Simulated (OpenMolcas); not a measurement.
# Pt⁶⁺ among point charges: CASSCF and CASPT2 levels and susceptibility

How does a field of 4 point charges split the states of Pt⁶⁺, and what χT follows?

Program: OpenMolcas 26.06. Level of theory: state-averaged CASSCF and CASPT2, spin-orbit coupling by RASSI with atomic mean-field integrals. These are calculated values, not measurements, unless marked.

## 1. What is computed

| Item | Value |
| --- | --- |
| Species | Pt⁶⁺ (platinum, Z = 78, 72 electrons) |
| Basis | ANO-RCC-VDZP [7s6p4d2f], 59 functions |
| Scalar Hamiltonian | DKH2, point nucleus |
| Inactive shells | 1s 2s 2p 3s 3p 3d 4s 4p 4d 4f 5s 5p |
| Active space | 4 electrons in 5 orbitals (5d) |
| Some configurations of this space | 5d⁴ |
| Orbitals | optimised for each spin and parity, averaged over all roots |

Outer shells as boxes (Hund's rule):

5d4
```
5d [↑ ][↑ ][↑ ][↑ ][  ]
```

The ion sits among 4 point charges of -2 e arranged as a tetrahedron (Td), 1.87 Å from the ion.

Each step is its own input file, run in one work folder so that later steps find the files of earlier ones. Labels, J, g values, rates, χT and fits are worked out afterwards by a script from the matrices that RASSI stores.

## 2. One- and two-electron integrals

The input, a.inp:

```
&GATEWAY
Coord
1

Pt 0.0 0.0 0.0
Basis=ANO-RCC-VDZP
Group=NoSym
NoMove
AngMom=0.0 0.0 0.0
AMFI
XField
4 Angstrom 0
1.079645 1.079645 1.079645 -2.000000
1.079645 -1.079645 -1.079645 -2.000000
-1.079645 1.079645 -1.079645 -2.000000
-1.079645 -1.079645 1.079645 -2.000000
&SEWARD
```

Started as:

```sh
OMP_NUM_THREADS=1 MOLCAS_MEM=1689 MOLCAS_PROJECT=a pymolcas a.inp > a.log
```

Standard output:

```text
Basis set label: PT.ANO-RCC...7S6P4D2F.

      Electronic valence basis set:
      ------------------
      Associated Effective Charge  78.000000 au
      Associated Actual Charge     78.000000 au
      Nuclear Model: Point charge

      Shell  nPrim  nBasis  Cartesian Spherical Contaminant
         s      24       7        X
         p      21       6        X
         d      15       4                 X
         f      11       2                 X
                  Relativistic Douglas-Kroll-Hess integrals:
                    - DKH order of Hamiltonian: 2
                    - DKH order of Properties : 0
                  Atomic mean-field integrals
```

## 3. CASSCF: quintets, 5 roots

The input, a.inp:

```
&RASSCF
FileOrb=start.orb
Symmetry=1
Spin=5
nActEl=4 0 0
Inactive=34
Ras2=5
CIRoot=5 5 1
SDav=5
CIMx=300
Iter=120 100
PrWF=0.3
OrbListing=Nothing
MaxOrb=0
>>> COPY $Project.JobIph JOB001
```

start.orb holds the contracted functions of the basis, ordered by shell, or the orbitals of the step before.

Standard output, cut to the lines that bear on the results:

```text
[...]
      Number of active orbitals                  5
[...]
      Spin quantum number                      2.0
[...]
      Active orbitals                            5
[...]
      Number of CSFs                             5
      Number of root(s) required                 5
[...]
      Convergence after  7 iterations
[...]
      Natural orbitals and occupation numbers for root  1
      sym 1:   1.000000   1.000000   1.000000  -0.000000   1.000000
      Natural orbitals and occupation numbers for root  2
      sym 1:   0.000000   1.000000   1.000000   1.000000   1.000000
      Natural orbitals and occupation numbers for root  3
      sym 1:   1.000000   0.000000   1.000000   1.000000   1.000000
::    RASSCF root number  1 Total energy: -18401.10263870
::    RASSCF root number  2 Total energy: -18401.10263870
::    RASSCF root number  3 Total energy: -18401.10263870
::    RASSCF root number  4 Total energy: -18401.08740939
::    RASSCF root number  5 Total energy: -18401.08740939
```

## 4. CASSCF: triplets, 45 roots

The input, a.inp:

```
&RASSCF
FileOrb=start.orb
Symmetry=1
Spin=3
nActEl=4 0 0
Inactive=34
Ras2=5
CIRoot=45 45 1
SDav=45
CIMx=300
Iter=120 100
PrWF=0.3
OrbListing=Nothing
MaxOrb=0
>>> COPY $Project.JobIph JOB002
```

Standard output, cut to the lines that bear on the results:

```text
[...]
      Number of active orbitals                  5
[...]
      Spin quantum number                      1.0
[...]
      Active orbitals                            5
[...]
      Number of CSFs                            45
      Number of root(s) required                45
[...]
      Convergence after  7 iterations
[...]
      Natural orbitals and occupation numbers for root  1
      sym 1:   0.172755   0.679727   1.212179   0.391103   1.544236
      Natural orbitals and occupation numbers for root  2
      sym 1:   0.327281   0.174560   1.138584   0.744530   1.615045
      Natural orbitals and occupation numbers for root  3
      sym 1:   0.812483   0.258801   1.701398   0.177428   1.049890
::    RASSCF root number  1 Total energy: -18401.01570837
::    RASSCF root number  2 Total energy: -18401.01570837
::    RASSCF root number  3 Total energy: -18401.01570837
[...]
::    RASSCF root number 27 Total energy: -18400.96919911
::    RASSCF root number 28 Total energy: -18400.96626006
::    RASSCF root number 29 Total energy: -18400.96626006
::    RASSCF root number 30 Total energy: -18400.96626006
```

## 5. Reference wave functions, singlets, 50 roots

The input, a.inp:

```
&RASSCF
FileOrb=start.orb
Symmetry=1
Spin=1
nActEl=4 0 0
Inactive=34
Ras2=5
CIRoot=50 50 1
SDav=50
CIMx=300
Iter=120 100
PrWF=0.3
OrbListing=Nothing
MaxOrb=0
>>> COPY $Project.JobIph JOB003
```

Started as:

```sh
OMP_NUM_THREADS=1 MOLCAS_MEM=1689 MOLCAS_PROJECT=a pymolcas a.inp > a.log
```

Standard output, cut to the lines that bear on the results:

```text
[...]
      Number of active orbitals                  5
[...]
      Spin quantum number                      0.0
[...]
      Active orbitals                            5
[...]
      Number of CSFs                            50
      Number of root(s) required                50
[...]
      Convergence after  7 iterations
[...]
      Natural orbitals and occupation numbers for root  1
      sym 1:   0.101062   0.101062   1.848408   0.101062   1.848408
      Natural orbitals and occupation numbers for root  2
      sym 1:   0.361007   0.708802   1.589981   0.071953   1.268257
      Natural orbitals and occupation numbers for root  3
      sym 1:   0.246495   0.070918   1.696656   1.161578   0.824353
::    RASSCF root number  1 Total energy: -18400.98167690
::    RASSCF root number  2 Total energy: -18400.97124053
::    RASSCF root number  3 Total energy: -18400.97124053
[...]
::    RASSCF root number 27 Total energy: -18400.90206270
::    RASSCF root number 28 Total energy: -18400.90206270
::    RASSCF root number 29 Total energy: -18400.88891953
::    RASSCF root number 30 Total energy: -18400.88476961
```

## 6. RASSI: spin-orbit coupling between the states

The input, a.inp:

```
&RASSI
NrOfJobIphs=3 5 45 50
1 2 3 4 5
1 2 3 4 5 6 7 8 9 10 11 12 13 14 15 16 17 18 19 20 21 22 23 24 25 26 27
28 29 30 31 32 33 34 35 36 37 38 39 40 41 42 43 44 45
1 2 3 4 5 6 7 8 9 10 11 12 13 14 15 16 17 18 19 20 21 22 23 24 25 26 27
28 29 30 31 32 33 34 35 36 37 38 39 40 41 42 43 44 45 46 47 48 49 50
IphNames
JOB001
JOB002
JOB003
EJob
SpinOrbit
DIPRint=1.0
SOCoupling=1000.0
Subsets=2
Property=9
'ANGMOM' 1 'ANGMOM' 2 'ANGMOM' 3 'MLTPL  1' 1 'MLTPL  1' 2 'MLTPL  1' 3
'AMFI' 1 'AMFI' 2 'AMFI' 3
SOProperty=3
'ANGMOM' 1 'ANGMOM' 2 'ANGMOM' 3
```

Standard output:

```text
SPIN-FREE ENERGIES:
  (Shifted by EMIN (a.u.) =     -18401.1026387015)

 SF State       Relative EMIN(au)   Rel lowest level(eV)    D:o, cm**(-1)      L_eff

     1             0.0000000000        0.0000000000              0.0000         2.0
     2             0.0000000000        0.0000000000              0.0000         2.0
     3             0.0000000000        0.0000000000              0.0000         2.0
     4             0.0152293104        0.4144106467           3342.4473         2.0
     5             0.0152293104        0.4144106467           3342.4473         2.0
     6             0.0869303272        2.3654947101          19079.0015         4.4
     7             0.0869303272        2.3654947101          19079.0015         4.4
     8             0.0869303272        2.3654947101          19079.0015         4.4
     9             0.0933581054        2.5404034660          20489.7358         4.8
    10             0.0933581054        2.5404034660          20489.7358         4.8
    11             0.0933581054        2.5404034660          20489.7358         4.8
    12             0.0994309751        2.7056546687          21822.5766         4.5
    13             0.0994309751        2.7056546687          21822.5766         4.5
    14             0.0994309751        2.7056546687          21822.5766         4.5
    15             0.1053901810        2.8678129205          23130.4711         4.9
    16             0.1053901810        2.8678129205          23130.4711         4.9
    17             0.1109147993        3.0181454438          24342.9847         3.9
    18             0.1109147993        3.0181454438          24342.9847         3.9
    19             0.1109147993        3.0181454438          24342.9847         3.9
    20             0.1114935683        3.0338945521          24470.0098         2.7
    21             0.1114935683        3.0338945521          24470.0098         2.7
    22             0.1114935683        3.0338945521          24470.0098         2.7
    23             0.1198902505        3.2623799141          26312.8685         4.0
    24             0.1198902505        3.2623799141          26312.8685         4.0
    25             0.1198902505        3.2623799141          26312.8685         4.0
    51             0.1209617985        3.2915382190          26548.0461         5.1
    26             0.1215420071        3.3073264996          26675.3872         3.0
    28             0.1217157733        3.3120549208          26713.5245         3.4
    29             0.1217157733        3.3120549208          26713.5245         3.4
    27             0.1217157733        3.3120549208          26713.5245         3.4
    31             0.1254789385        3.4144558609          27539.4438         4.1
    30             0.1254789385        3.4144558609          27539.4438         4.1
    52             0.1313981677        3.5755262931          28838.5644         5.5
    53             0.1313981677        3.5755262931          28838.5644         5.5
    54             0.1313981677        3.5755262931          28838.5644         5.5
    32             0.1334395901        3.6310762257          29286.6048         4.0
    33             0.1363786430        3.7110519297          29931.6524         3.5
    34             0.1363786430        3.7110519297          29931.6524         3.5
    35             0.1363786430        3.7110519297          29931.6524         3.5
    55             0.1411082409        3.8397508454          30969.6792         5.9
Eigenvalues of complex Hamiltonian:
   -----------------------------------
  (Shifted by EMIN (a.u.) =     -18401.1026387015)

 SO State       Relative EMIN(au)   Rel lowest level(eV)    D:o, cm**(-1)     J-value

     1            -0.0966404576        0.0000000000              0.0000         0.2
     2            -0.0626949233        0.9237050437           7450.1836         0.7
     3            -0.0626949233        0.9237050437           7450.1836         0.9
     4            -0.0626949233        0.9237050437           7450.1836         0.8
     5            -0.0372829868        1.6151990631          13027.4590         1.2
     6            -0.0372829868        1.6151990631          13027.4590         1.8
     7            -0.0372829868        1.6151990631          13027.4590         1.8
     8            -0.0325731440        1.7433604163          14061.1500         1.1
     9            -0.0325731440        1.7433604163          14061.1500         2.0
    10            -0.0180401087        2.1388244534          17250.7826         2.1
    11            -0.0180401087        2.1388244534          17250.7826         2.1
    12            -0.0180401087        2.1388244534          17250.7826         2.9
    13            -0.0138325101        2.2533190430          18174.2437         2.5
    14            -0.0138325101        2.2533190430          18174.2437         2.5
    15            -0.0138325101        2.2533190430          18174.2437         2.6
    16            -0.0072516640        2.4323929869          19618.5725         2.4
    17            -0.0030551115        2.5465869979          20539.6093         3.1
    18            -0.0027381832        2.5552110574          20609.1671         3.3
    19            -0.0027381832        2.5552110574          20609.1671         3.0
    20            -0.0022270592        2.5691194490          20721.3458         3.3
    21            -0.0022270592        2.5691194491          20721.3458         2.9
    22            -0.0022270592        2.5691194491          20721.3458         2.9
    23            -0.0020861710        2.5729532138          20752.2672         3.7
    24            -0.0020861710        2.5729532139          20752.2672         3.7
    25            -0.0020861710        2.5729532139          20752.2672         1.7
    26             0.0277097361        3.3837411504          27291.7129         2.0
    27             0.0409016456        3.7427112946          30187.0024         3.4
    28             0.0409016456        3.7427112946          30187.0024         2.8
    29             0.0410167736        3.7458440862          30212.2701         1.7
    30             0.0410167736        3.7458440861          30212.2701         3.7
    31             0.0410167736        3.7458440861          30212.2701         3.7
    32             0.0447145421        3.8464654951          31023.8365         3.4
    33             0.0447145422        3.8464654952          31023.8365         3.0
    34             0.0447145422        3.8464654951          31023.8365         3.0
    35             0.0483844534        3.9463288687          31829.2889         2.3
    36             0.0573910942        4.1914120489          33806.0180         2.4
    37             0.0639968394        4.3711635321          35255.8115         2.7
    38             0.0639968394        4.3711635321          35255.8115         2.8
    39             0.0639968394        4.3711635322          35255.8115         2.7
    40             0.0675255120        4.4671836066          36030.2657         2.8
    41             0.0675255120        4.4671836064          36030.2657         2.6
Weights of the five most important spin-orbit-free states for each spin-orbit state.

 SO State  Total energy (au)           Spin-free states, spin, and weights
 -------------------------------------------------------------------------------------------------------
    1        -0.096640       3 2.0  0.1356    2 2.0  0.1356    1 2.0  0.1356    4 2.0  0.0937    5 2.0  0.0937
    2        -0.062695       2 2.0  0.2792    3 2.0  0.1996    5 2.0  0.1714    1 2.0  0.1041    4 2.0  0.0675
    3        -0.062695       3 2.0  0.2532    2 2.0  0.1840    4 2.0  0.1741    1 2.0  0.1457    5 2.0  0.0649
    4        -0.062695       1 2.0  0.3331    3 2.0  0.1301    5 2.0  0.1221    2 2.0  0.1197    4 2.0  0.1168
    5        -0.037283       3 2.0  0.3129    2 2.0  0.2521    1 2.0  0.2156    5 2.0  0.1067   39 1.0  0.0195
    6        -0.037283       2 2.0  0.3061    3 2.0  0.2475    1 2.0  0.2270    4 2.0  0.0805    5 2.0  0.0322
    7        -0.037283       1 2.0  0.3380    2 2.0  0.2224    3 2.0  0.2202    4 2.0  0.0826    5 2.0  0.0301
    8        -0.032573       1 2.0  0.2628    2 2.0  0.2130    4 2.0  0.1788    5 2.0  0.1788    3 2.0  0.0656
    9        -0.032573       3 2.0  0.2954    5 2.0  0.1788    4 2.0  0.1788    2 2.0  0.1479    1 2.0  0.0981
   10        -0.018040       1 2.0  0.2989    3 2.0  0.2766    2 2.0  0.2187    5 2.0  0.0318   39 1.0  0.0194
   11        -0.018040       3 2.0  0.3084    2 2.0  0.2975    1 2.0  0.1882    5 2.0  0.0317   27 1.0  0.0180
   12        -0.018040       1 2.0  0.3070    2 2.0  0.2779    3 2.0  0.2092    4 2.0  0.0423   40 1.0  0.0222
```

These steps took 22 s in all on 1 thread of Arm Neoverse V2, shared host.

Spin-free states, with their symmetry labels:

```csv
state,degeneracy,E (cm-1),free-ion L (%)
5T2,3,0,D (100)
5E,2,3342,D (100)
3T1,3,19079,H (72)
3T2,3,20490,H (86)
3T1,3,21823,H (69)
3E,2,23130,H (92)
3T2,3,24343,G (65)
3T1,3,24470,P (66)
3T1,3,26313,F (41)
1A1,1,26548,I (54)
3A2,1,26675,F (100)
3T2,3,26714,F (64)
3E,2,27539,G (91)
1T1,3,28839,I (72)
3A1,1,29287,G (100)
3T1,3,29932,G (58)
1T2,3,30970,I (97)
1E,2,32679,G (57)
1A1,1,33402,I (44)
3T2,3,33428,D (96)
1A2,1,33767,I (99)
1T2,3,33861,I (85)
1T1,3,34477,G (71)
3E,2,35525,D (97)
```

With spin-orbit coupling:

```json
{"E (cm-1)": "0.0", "Degeneracy": "1", "Label": "A1", "2S+1": "5"}
{"E (cm-1)": "7450", "Degeneracy": "3", "Label": "T1", "2S+1": "5"}
{"E (cm-1)": "13027", "Degeneracy": "3", "Label": "T2", "2S+1": "5"}
{"E (cm-1)": "14061", "Degeneracy": "2", "Label": "E", "2S+1": "5"}
{"E (cm-1)": "17251", "Degeneracy": "3", "Label": "T1", "2S+1": "5"}
{"E (cm-1)": "18174", "Degeneracy": "3", "Label": "T2", "2S+1": "5"}
{"E (cm-1)": "19619", "Degeneracy": "1", "Label": "A2", "2S+1": "5"}
{"E (cm-1)": "20540", "Degeneracy": "1", "Label": "A1", "2S+1": "5"}
{"E (cm-1)": "20609", "Degeneracy": "2", "Label": "E", "2S+1": "5"}
{"E (cm-1)": "20721", "Degeneracy": "3", "Label": "T2", "2S+1": "5"}
{"E (cm-1)": "20752", "Degeneracy": "3", "Label": "T1", "2S+1": "5"}
{"E (cm-1)": "27292", "Degeneracy": "1", "Label": "A1", "2S+1": "3"}
{"E (cm-1)": "30187", "Degeneracy": "2", "Label": "E", "2S+1": "3"}
{"E (cm-1)": "30212", "Degeneracy": "3", "Label": "T1", "2S+1": "3"}
{"E (cm-1)": "31024", "Degeneracy": "3", "Label": "T2", "2S+1": "3"}
{"E (cm-1)": "31829", "Degeneracy": "1", "Label": "A1", "2S+1": "3"}
{"E (cm-1)": "33806", "Degeneracy": "1", "Label": "A2", "2S+1": "3"}
{"E (cm-1)": "35256", "Degeneracy": "3", "Label": "T2", "2S+1": "3"}
{"E (cm-1)": "36030", "Degeneracy": "3", "Label": "T1", "2S+1": "3"}
{"E (cm-1)": "36859", "Degeneracy": "3", "Label": "T2", "2S+1": "3"}
{"E (cm-1)": "36970", "Degeneracy": "3", "Label": "T1", "2S+1": "3"}
{"E (cm-1)": "37124", "Degeneracy": "2", "Label": "E", "2S+1": "3"}
{"E (cm-1)": "38739", "Degeneracy": "3", "Label": "T2", "2S+1": "3"}
{"E (cm-1)": "38909", "Degeneracy": "3", "Label": "T1", "2S+1": "3"}
```

The table of states holds 24 of 43 computed; the rest, higher up, is left out.

Powder χT (cm³ K/mol): 0.00 at 2 K, 0.00 at 5 K, 0.00 at 10 K, 0.00 at 20 K, 0.01 at 50 K, 0.01 at 100 K, 0.02 at 150 K, 0.02 at 200 K, 0.03 at 250 K, 0.03 at 300 K.

A ligand-field fit to the states below 45000 cm-1 gives 10Dq = -3442 cm-1, B = 998 cm-1 and C = 4196 cm-1 (C/B = 4.20), with a deviation of 36 cm-1.

Orbitals of the lowest block (energies include the constant potential of the surroundings):

```csv
shell,space,energy (hartree),mean occupation,⟨r²⟩ (bohr²)
1s,inactive,-2891.1737,2.000,0.000375
2s,inactive,-514.5840,2.000,0.00612
2p,inactive,-448.3501,6.000,0.00512
3s,inactive,-124.0680,2.000,0.0398
3p,inactive,-104.3201,6.000,0.0407
3d,inactive,-81.8135,10.000,0.0340
4s,inactive,-28.7026,2.000,0.195
4p,inactive,-22.0739,6.000,0.220
4d,inactive,-13.6412,10.000,0.253
4f,inactive,-4.2811,14.000,0.314
5s,inactive,-5.2378,2.000,1.03
5p,inactive,-3.3122,6.000,1.28
5d,RAS2,,4.000,2.03
```

[end of part 1 of 2]
